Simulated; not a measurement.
# Ag started in the widest void in zincblende CuCl, 65 atoms, charge +1

Wanted: path and barrier of the jump (PBEsol and HSE06).

Method: density functional theory, PAW datasets, plane waves.

### Step 1. Starting point

65 atoms (32 Cu, 32 Cl, 1 Ag); a = 10.579 Å, b = 10.579 Å, c = 10.579 Å, α = 90.00°, β = 90.00°, γ = 90.00°. All atoms were shaken off their sites by about 0.02 Å along each axis; atoms next to an added one may be pushed further to make room. Defect site 1: (0.500, 0.500, 0.750).

Steps to follow: (2) PBEsol relaxation at the single k point (¼, ¼, ¼), on 1 × NVIDIA GB200 with 8 threads of Arm Neoverse-V2; (3) HSE06 single point at the single k point (¼, ¼, ¼), on 1 × NVIDIA GB200 with 8 threads of Arm Neoverse-V2; (4) PBEsol band at the single k point (¼, ¼, ¼), on 1 × NVIDIA GB200 with 8 threads of Arm Neoverse-V2; (5) HSE06 single point at the single k point (¼, ¼, ¼), on 1 × NVIDIA GB200 with 8 threads of Arm Neoverse-V2.

### Step 2. Relaxation of the positions (PBEsol)

Contents of in.yaml:

```yaml
crystal:
  lattice:
    - [10.579374, 0.000000, 0.000000]
    - [0.000000, 10.579374, 0.000000]
    - [0.000000, 0.000000, 10.579374]
  atoms:
    - { symbol: Cu, position: [0.001376, 0.998866, 0.002782] }
    - { symbol: Cu, position: [0.997584, 0.000068, 0.499875] }
    - { symbol: Cu, position: [0.999724, 0.498529, 0.000379] }
    - { symbol: Cu, position: [0.002244, 0.501712, 0.497717] }
    - { symbol: Cu, position: [0.499747, 0.003286, 0.999009] }
    - { symbol: Cu, position: [0.498413, 0.000737, 0.496886] }
    - { symbol: Cu, position: [0.503612, 0.499751, 0.002605] }
    - { symbol: Cu, position: [0.501079, 0.499170, 0.500757] }
    - { symbol: Cu, position: [0.248385, 0.251337, 0.998023] }
    - { symbol: Cu, position: [0.251691, 0.252508, 0.503190] }
    - { symbol: Cu, position: [0.250030, 0.746209, 0.999552] }
    - { symbol: Cu, position: [0.248753, 0.749346, 0.495953] }
    - { symbol: Cu, position: [0.753323, 0.249260, 0.001213] }
    - { symbol: Cu, position: [0.749435, 0.250481, 0.500319] }
    - { symbol: Cu, position: [0.748333, 0.749219, 0.001473] }
    - { symbol: Cu, position: [0.753297, 0.748392, 0.499851] }
    - { symbol: Cu, position: [0.249746, 0.001176, 0.246005] }
    - { symbol: Cu, position: [0.251204, 0.999114, 0.750092] }
    - { symbol: Cu, position: [0.251280, 0.499788, 0.252997] }
    - { symbol: Cu, position: [0.250762, 0.500067, 0.753682] }
    - { symbol: Cu, position: [0.749062, 0.999039, 0.248255] }
    - { symbol: Cu, position: [0.746273, 0.999308, 0.750350] }
    - { symbol: Cu, position: [0.750320, 0.502203, 0.251441] }
    - { symbol: Cu, position: [0.747706, 0.498808, 0.751839] }
    - { symbol: Cu, position: [0.002252, 0.250884, 0.249554] }
    - { symbol: Cu, position: [0.997586, 0.251931, 0.748792] }
    - { symbol: Cu, position: [0.001054, 0.749254, 0.249736] }
    - { symbol: Cu, position: [0.998842, 0.750380, 0.747660] }
    - { symbol: Cu, position: [0.498442, 0.252976, 0.249436] }
    - { symbol: Cu, position: [0.499304, 0.247896, 0.752282] }
    - { symbol: Cu, position: [0.500270, 0.752819, 0.248329] }
    - { symbol: Cu, position: [0.501103, 0.747236, 0.750083] }
    - { symbol: Cl, position: [0.124446, 0.123813, 0.126733] }
    - { symbol: Cl, position: [0.125028, 0.121287, 0.623695] }
    - { symbol: Cl, position: [0.125598, 0.624776, 0.123324] }
    - { symbol: Cl, position: [0.123062, 0.625197, 0.621499] }
    - { symbol: Cl, position: [0.623527, 0.124074, 0.125890] }
    - { symbol: Cl, position: [0.623879, 0.124583, 0.622879] }
    - { symbol: Cl, position: [0.620702, 0.625428, 0.126189] }
    - { symbol: Cl, position: [0.627427, 0.625596, 0.621632] }
    - { symbol: Cl, position: [0.375928, 0.373907, 0.127012] }
    - { symbol: Cl, position: [0.371027, 0.373487, 0.626382] }
    - { symbol: Cl, position: [0.372537, 0.873199, 0.121983] }
    - { symbol: Cl, position: [0.373902, 0.875144, 0.623810] }
    - { symbol: Cl, position: [0.874037, 0.374727, 0.124879] }
    - { symbol: Cl, position: [0.873994, 0.376863, 0.624648] }
    - { symbol: Cl, position: [0.874307, 0.875225, 0.124694] }
    - { symbol: Cl, position: [0.873939, 0.876410, 0.624861] }
    - { symbol: Cl, position: [0.372405, 0.125038, 0.372743] }
    - { symbol: Cl, position: [0.372378, 0.123877, 0.879098] }
    - { symbol: Cl, position: [0.374165, 0.624232, 0.372024] }
    - { symbol: Cl, position: [0.373366, 0.623275, 0.872566] }
    - { symbol: Cl, position: [0.875756, 0.121941, 0.375097] }
    - { symbol: Cl, position: [0.873744, 0.122629, 0.874379] }
    - { symbol: Cl, position: [0.872138, 0.627771, 0.373955] }
    - { symbol: Cl, position: [0.873339, 0.626268, 0.876472] }
    - { symbol: Cl, position: [0.123479, 0.375996, 0.374145] }
    - { symbol: Cl, position: [0.123493, 0.372368, 0.875064] }
    - { symbol: Cl, position: [0.125674, 0.872624, 0.378424] }
    - { symbol: Cl, position: [0.126113, 0.877702, 0.873197] }
    - { symbol: Cl, position: [0.622959, 0.377989, 0.378306] }
    - { symbol: Cl, position: [0.625312, 0.377162, 0.875029] }
    - { symbol: Cl, position: [0.621088, 0.876263, 0.376941] }
    - { symbol: Cl, position: [0.625594, 0.875796, 0.874335] }
    - { symbol: Ag, position: [0.500864, 0.498820, 0.752437] }
  symmetry: { detect: false }
kpoints:
  mp_grid: { grid: [1, 1, 1], shift: [0.25, 0.25, 0.25] }
hamiltonian:
  xc: pbesol
total_charge: 1
scf:
  occupations: { method: fermi_dirac, width: 0.01 }
relax:
  f_tol: 0.03
  max_steps: 80
  escape_saddle: false
  adjacent_minimum: "off"
output:
  forces: true
  eigenvalues: true
  populations: true
  charged_corrections: { epsilon: 7.9 }
```

Run with:

```
> dft run in.yaml --threads 8 --pin off --max-ram 118750MiB --runs-dir r --events-out ev --progress --plain --backend cuda --devices 0, --max-vram 170GiB
```

From the report of the run (the log itself wasn't saved):

```tsv
item	value
plane waves	23031
k points	1
bands	510
electrons	850
SCF iterations of the last step	11
free energy (eV)	-252340.7184
E at zero smearing (eV)	-252340.7184
Fermi energy (eV)	8.530
largest force (eV/Å)	0.018 on atom 2
monopole term (eV)	0.244
```

Run time: 32 s. Hardware: 1 × NVIDIA GB200 with 8 threads of Arm Neoverse-V2, shared host; peak host memory 2 GiB.

Recorded steps of the relaxation, one in 2:

```tsv
accepted step	energy change (eV)	largest force component (eV/Å)	SCF cycles
1	0.000	2.219	9
3	-1.821	0.291	8
5	-1.954	0.063	11
7	-2.069	0.308	9
9	-2.346	0.384	8
11	-2.663	0.136	9
13	-2.957	0.089	11
15	-3.092	0.105	11
17	-3.185	0.061	11
19	-3.238	0.074	10
21	-3.328	0.083	10
23	-3.384	0.047	12
25	-3.421	0.090	8
27	-3.531	0.034	15
29	-3.551	0.042	15
31	-3.580	0.059	13
33	-3.619	0.056	10
35	-3.622	0.013	4
36	-3.623	0.014	11
```

Largest shifts, less the median shift:

```tsv
atom	shift (Å)	dx	dy	dz
Cu20	1.342	-0.841	0.786	0.690
Cu11	1.297	-0.710	0.798	0.735
Cu16	1.296	0.801	0.737	-0.703
Cu10	1.230	-0.680	-0.719	-0.730
Cu13	1.219	0.724	-0.673	0.713
Ag65	1.190	-1.069	-0.306	0.426
Cu15	1.187	-0.661	-0.755	-0.633
Cu24	0.989	-0.981	-0.035	0.122
```

The shell about the placed atom Ag65 (Å):

```tsv
atom	before (Å)	after (Å)	own shift (Å)
Cl52	2.273	2.520	0.688
Cu30	2.655	2.563	0.479
Cl42	2.329	2.587	0.566
Cu20	2.646	2.673	1.318
Cu7	2.647	2.680	0.573
Cu32	2.628	2.688	0.552
Cu24	2.611	2.731	0.957
Cu9	4.554	2.738	0.868
```

Spacing of the frontier levels at the single k point (¼, ¼, ¼): 0.94 eV (8.058 to 9.002 eV). This point lies off Γ, so the spacing can exceed the gap by much.

### Step 3. Single point with HSE06

Contents of in.yaml:

```yaml
crystal:
  lattice:
    - [10.579374, 0.000000, 0.000000]
    - [0.000000, 10.579374, 0.000000]
    - [0.000000, 0.000000, 10.579374]
  atoms:
    - { symbol: Cu, position: [0.003148, 0.004124, 0.068379] }
    - { symbol: Cu, position: [0.004735, 0.005628, 0.429580] }
    - { symbol: Cu, position: [0.006446, 0.516490, 0.991719] }
    - { symbol: Cu, position: [0.003558, 0.500920, 0.495723] }
    - { symbol: Cu, position: [0.504766, 0.001334, 0.004240] }
    - { symbol: Cu, position: [0.480343, 0.960734, 0.479782] }
    - { symbol: Cu, position: [0.553984, 0.482236, 0.993245] }
    - { symbol: Cu, position: [0.519966, 0.466217, 0.558498] }
    - { symbol: Cu, position: [0.296971, 0.295274, 0.948568] }
    - { symbol: Cu, position: [0.190238, 0.185448, 0.431973] }
    - { symbol: Cu, position: [0.185702, 0.822597, 0.066843] }
    - { symbol: Cu, position: [0.324408, 0.747563, 0.501385] }
    - { symbol: Cu, position: [0.824507, 0.186577, 0.066421] }
    - { symbol: Cu, position: [0.704087, 0.294899, 0.550651] }
    - { symbol: Cu, position: [0.688645, 0.678804, 0.939419] }
    - { symbol: Cu, position: [0.831772, 0.819027, 0.431207] }
    - { symbol: Cu, position: [0.183173, 0.005889, 0.247088] }
    - { symbol: Cu, position: [0.242757, 0.008295, 0.757155] }
    - { symbol: Cu, position: [0.247382, 0.494820, 0.240852] }
    - { symbol: Cu, position: [0.174098, 0.575291, 0.816725] }
    - { symbol: Cu, position: [0.829371, 0.004570, 0.245890] }
    - { symbol: Cu, position: [0.756538, 0.995773, 0.747979] }
    - { symbol: Cu, position: [0.755355, 0.503834, 0.243129] }
    - { symbol: Cu, position: [0.657789, 0.496401, 0.761192] }
    - { symbol: Cu, position: [0.005733, 0.186895, 0.247354] }
    - { symbol: Cu, position: [0.987553, 0.241949, 0.737908] }
    - { symbol: Cu, position: [0.002385, 0.824663, 0.246680] }
    - { symbol: Cu, position: [0.012059, 0.744230, 0.750461] }
    - { symbol: Cu, position: [0.504886, 0.246730, 0.248901] }
    - { symbol: Cu, position: [0.524608, 0.272367, 0.723865] }
    - { symbol: Cu, position: [0.468312, 0.779032, 0.298765] }
    - { symbol: Cu, position: [0.507912, 0.701529, 0.774287] }
    - { symbol: Cl, position: [0.153141, 0.153547, 0.096176] }
    - { symbol: Cl, position: [0.114829, 0.113804, 0.617926] }
    - { symbol: Cl, position: [0.117310, 0.630706, 0.134101] }
    - { symbol: Cl, position: [0.134789, 0.627931, 0.613380] }
    - { symbol: Cl, position: [0.633712, 0.116496, 0.133020] }
    - { symbol: Cl, position: [0.624635, 0.107896, 0.617044] }
    - { symbol: Cl, position: [0.616898, 0.628127, 0.132484] }
    - { symbol: Cl, position: [0.630037, 0.640272, 0.610027] }
    - { symbol: Cl, position: [0.390518, 0.382755, 0.117089] }
    - { symbol: Cl, position: [0.361708, 0.333160, 0.592542] }
    - { symbol: Cl, position: [0.373933, 0.889761, 0.137938] }
    - { symbol: Cl, position: [0.383610, 0.877161, 0.649288] }
    - { symbol: Cl, position: [0.888277, 0.379458, 0.126327] }
    - { symbol: Cl, position: [0.876788, 0.387030, 0.628427] }
    - { symbol: Cl, position: [0.854604, 0.853167, 0.098096] }
    - { symbol: Cl, position: [0.890602, 0.880224, 0.623325] }
    - { symbol: Cl, position: [0.375774, 0.111911, 0.360072] }
    - { symbol: Cl, position: [0.389439, 0.124958, 0.864374] }
    - { symbol: Cl, position: [0.385042, 0.599181, 0.372299] }
    - { symbol: Cl, position: [0.344370, 0.670169, 0.907037] }
    - { symbol: Cl, position: [0.855588, 0.153126, 0.395019] }
    - { symbol: Cl, position: [0.885895, 0.112582, 0.875685] }
    - { symbol: Cl, position: [0.887333, 0.627119, 0.362358] }
    - { symbol: Cl, position: [0.871573, 0.615237, 0.856729] }
    - { symbol: Cl, position: [0.115867, 0.370668, 0.359091] }
    - { symbol: Cl, position: [0.118195, 0.373311, 0.864854] }
    - { symbol: Cl, position: [0.151940, 0.854041, 0.394817] }
    - { symbol: Cl, position: [0.110954, 0.889229, 0.878657] }
    - { symbol: Cl, position: [0.624628, 0.380170, 0.369560] }
    - { symbol: Cl, position: [0.655591, 0.330527, 0.888123] }
    - { symbol: Cl, position: [0.641184, 0.886107, 0.360675] }
    - { symbol: Cl, position: [0.622857, 0.874439, 0.871582] }
    - { symbol: Ag, position: [0.402635, 0.470806, 0.790457] }
  symmetry: { detect: false }
kpoints:
  mp_grid: { grid: [1, 1, 1], shift: [0.25, 0.25, 0.25] }
hamiltonian:
  xc: hse06
total_charge: 1
scf:
  occupations: { method: fermi_dirac, width: 0.01 }
output:
  forces: true
  eigenvalues: true
  populations: true
  charged_corrections: { epsilon: 7.9 }
  eigenstates: { kpoints: [[0.25, 0.25, 0.25]], e_range: [-6.0, 6.0], localisation: true }
```

Run with:

```
> dft run in.yaml --threads 8 --pin off --max-ram 118750MiB --runs-dir r --events-out ev --progress --plain --backend cuda --devices 0, --max-vram 170GiB
```

The log of this run was not kept. Its report gave:

```tsv
item	value
plane waves	23031
k points	1
bands	510
electrons	850
SCF iterations	32
outer exchange loops	3
free energy (eV)	-254174.4255
E at zero smearing (eV)	-254174.4255
Fermi energy (eV)	8.102
largest force (eV/Å)	0.478 on atom 24
monopole term (eV)	0.244
```

It took 31 s on 1 × NVIDIA GB200 with 8 threads of Arm Neoverse-V2, shared host; peak host memory 4.4 GiB.

Spacing of the frontier levels at the single k point (¼, ¼, ¼): 2.18 eV (7.014 to 9.190 eV). This point lies off Γ, so the spacing can exceed the gap by much.

The states next to the gap (eigenstates.tsv), from the top filled level:

```tsv
level (eV)	spin	filling	atoms sharing it	main element	its share	largest atom
-0.26	both	2.00	21.3	Cu	0.75	Cu22 (0.10)
-0.22	both	2.00	21.2	Cu	0.75	Cu22 (0.12)
-0.19	both	2.00	26.5	Cu	0.73	–
-0.17	both	2.00	20.8	Cu	0.73	Cu4 (0.12)
-0.05	both	2.00	20.7	Cu	0.72	Cu4 (0.12)
0.00	both	2.00	23.2	Cu	0.71	Cu4 (0.11)
2.18	both	0.00	13.4	Cu	0.50	Ag65 (0.15)
2.44	both	0.00	16.0	Cu	0.65	–
```

The largest force by HSE06 is 0.48 eV/Å, on Cu24: the geometry is not this level's minimum.

(Continued in part 2 of 2.)
